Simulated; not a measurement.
**Si₂BH₆Br: two torsions**

Method: RKS PBE-D4/def2-TZVP; program: unnamed code.

## (1) Starting geometry

10 atoms, charge 0, spin multiplicity 1.

Atoms are counted from 1 here; the program's logs count them from 0.

Bond lengths: B1–Si2 1.998 Å, B1–H5 1.214 Å, B1–H6 1.216 Å, Si2–Si3 2.368 Å, Si2–H7 1.509 Å, Si2–H8 1.505 Å, Si3–Br4 2.259 Å, Si3–H9 1.505 Å, Si3–H10 1.504 Å. Angles: Si2–B1–H5 121.3°, Si2–B1–H6 119.8°, H5–B1–H6 118.6°, B1–Si2–Si3 100.4°, B1–Si2–H7 115.7°, B1–Si2–H8 117.0°, Si3–Si2–H7 105.5°, Si3–Si2–H8 107.4°, H7–Si2–H8 109.5°, Si2–Si3–Br4 108.0°, Si2–Si3–H9 113.0°, Si2–Si3–H10 110.9°, Br4–Si3–H9 108.1°, Br4–Si3–H10 107.6°, H9–Si3–H10 109.0°.

Coordinates:

```
B    -1.2250    1.3846   -0.1177
Si    0.5366    0.6581   -0.7200
Si    0.6509   -1.3160    0.5826
Br   -1.3117   -2.4133    0.3636
H    -2.2452    1.1620   -0.7377
H    -1.3029    1.9853    0.9370
H     1.7473    1.4696   -0.3294
H     0.6491    0.2505   -2.1649
H     1.7544   -2.2427    0.1499
H     0.8295   -0.9892    2.0397
```

This geometry comes from a loose relaxation at PBE in a small basis, which is not shown.

## (3) The grid

The axes are (1) dihedral B1–Si2–Si3–Br4: 8 values from −180 to 135 °, periodic; (2) dihedral H5–B1–Si2–Si3: 8 values from −180 to 135 °, periodic.

Nothing else is relaxed (all other coordinates rigid). Energies count from the relaxed molecule at the same level. Points are written as (first, second).

(The set-up runs are not shown.)

## (4) Grid point (−45°, −180°)

Contents of input.yaml:

```yaml
crystal:
  periodic: [false, false, false]
  atoms:
    - { symbol: B, position_ang: [-1.200859, 1.428849, -0.092816] }
    - { symbol: Si, position_ang: [0.513805, 0.647031, -0.72753] }
    - { symbol: Si, position_ang: [2.042306, 1.612701, 0.794893] }
    - { symbol: Br, position_ang: [1.576358, 3.801339, 1.018305] }
    - { symbol: H, position_ang: [-2.241235, 1.168482, -0.630528] }
    - { symbol: H, position_ang: [-1.222766, 2.096012, 0.906072] }
    - { symbol: H, position_ang: [0.972089, 1.096338, -2.083309] }
    - { symbol: H, position_ang: [0.672277, -0.836311, -0.607659] }
    - { symbol: H, position_ang: [1.947905, 0.991704, 2.152061] }
    - { symbol: H, position_ang: [3.450828, 1.502137, 0.308741] }
basis:
  gaussian: { orbitals: def2-TZVP }
hamiltonian:
  xc: pbe
  dispersion: d4
output:
  forces: true
```

The run is started by

```console
$ dft run input.yaml --threads 1 --pin off --max-ram 2560MiB --backend cpu --events-out ev --progress --plain --runs-dir out
```

What time and memory should one allow on 1 thread of Arm Neoverse V2, shared host?

About 6.3 s, with a peak of 0.23 GiB.
